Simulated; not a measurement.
**Cd2SO: a single-point run**

Wanted: a converged single-point run for Cd2SO, and a check of what comes out. The structure is shown as the input types it. The cell is built on a prototype (ordering on rocksalt) and needn't be the phase found in nature.

Computed with an electronic-structure code (density functional or hybrid calculation with the settings of its input, plane waves (as first typed), unless a step's input says otherwise).

5 further runs of the same task are left out: 3 for a known fault of the program, 2 that didn't finish.

## 1. The system as given

Symmetry: R-3m, No. 166, trigonal system. The conventional cell has a = 3.604 Å, b = 3.604 Å, c = 17.535 Å, α = 90.00°, β = 90.00°, γ = 120.00°. O (site symmetry -3m) has 6 Cd at 2.44 Å as nearest neighbours. Around S (site symmetry -3m) lie 6 Cd at 2.66 Å. Cd (site symmetry 3m) is surrounded by 3 O at 2.44 Å and 3 S at 2.66 Å.

The input asks for a charge of -2 e on the cell.

Coordinates:

```
O S Cd
1.0
     1.80209    1.04043    5.84499
    -1.80209    1.04043    5.84499
     0.00000   -2.08087    5.84499
O S Cd
1 1 2
Direct
  0.00000 0.00000 0.00000
  0.50000 0.50000 0.50000
  0.26083 0.26083 0.26083
  0.73917 0.73917 0.73917
```

## 2. The calculation

Contents of input.yaml:

```yaml
crystal:
  lattice:
    - [1.8020862195, 1.0404349639, 5.8449877754]
    - [-1.8020862195, 1.0404349639, 5.8449877754]
    - [0.0, -2.0808699279, 5.8449877754]
  atoms:
    - { symbol: O, position: [1.0, 0.0, 0.0] }
    - { symbol: S, position: [0.5, 0.5, 0.5] }
    - { symbol: Cd, position: [0.2608257439, 0.2608257439, 0.2608257439] }
    - { symbol: Cd, position: [0.7391742561, 0.7391742561, 0.7391742561] }
kpoints:
  mp_grid: { grid: [4, 4, 4] }
hamiltonian:
  xc: hse06
scf:
  occupations: { method: fermi_dirac, width: 0.02 }
  n_extra_bands: 5
  max_iter: 76
output:
  forces: true
  stress: true
  eigenvalues: true
total_charge: -2
```

The run is started by

```sh
dft run input.yaml --threads 4 --pin off --max-ram 3686MiB --backend cpu --events-out ev --progress --plain --runs-dir out
```

**Question.** How will this run end, and is anything wrong with its input?

This run ends as converged, with warnings (filled band counts differ across k points, stress exchange threshold loose, stress scf threshold loose). Its log warns: «output.stress: scf.convergence.dr2_threshold = 1e-7 eV (the SCF's general default) is looser than the 4e-10 eV advised for a printed stress (1e-10 eV for each atom of the ...»

The suspect setting: total_charge is -2. With this charge the calculation describes a differently charged system.

To check: delete total_charge (the default then holds).

Time and hardware: of two timed runs behind this (inputs of 4 atoms), the shorter needed 31 s of wall time and the longer 38 s, on 4 threads (processor not recorded). Of these: HSE06 single point, 38 s. The program was a development build.
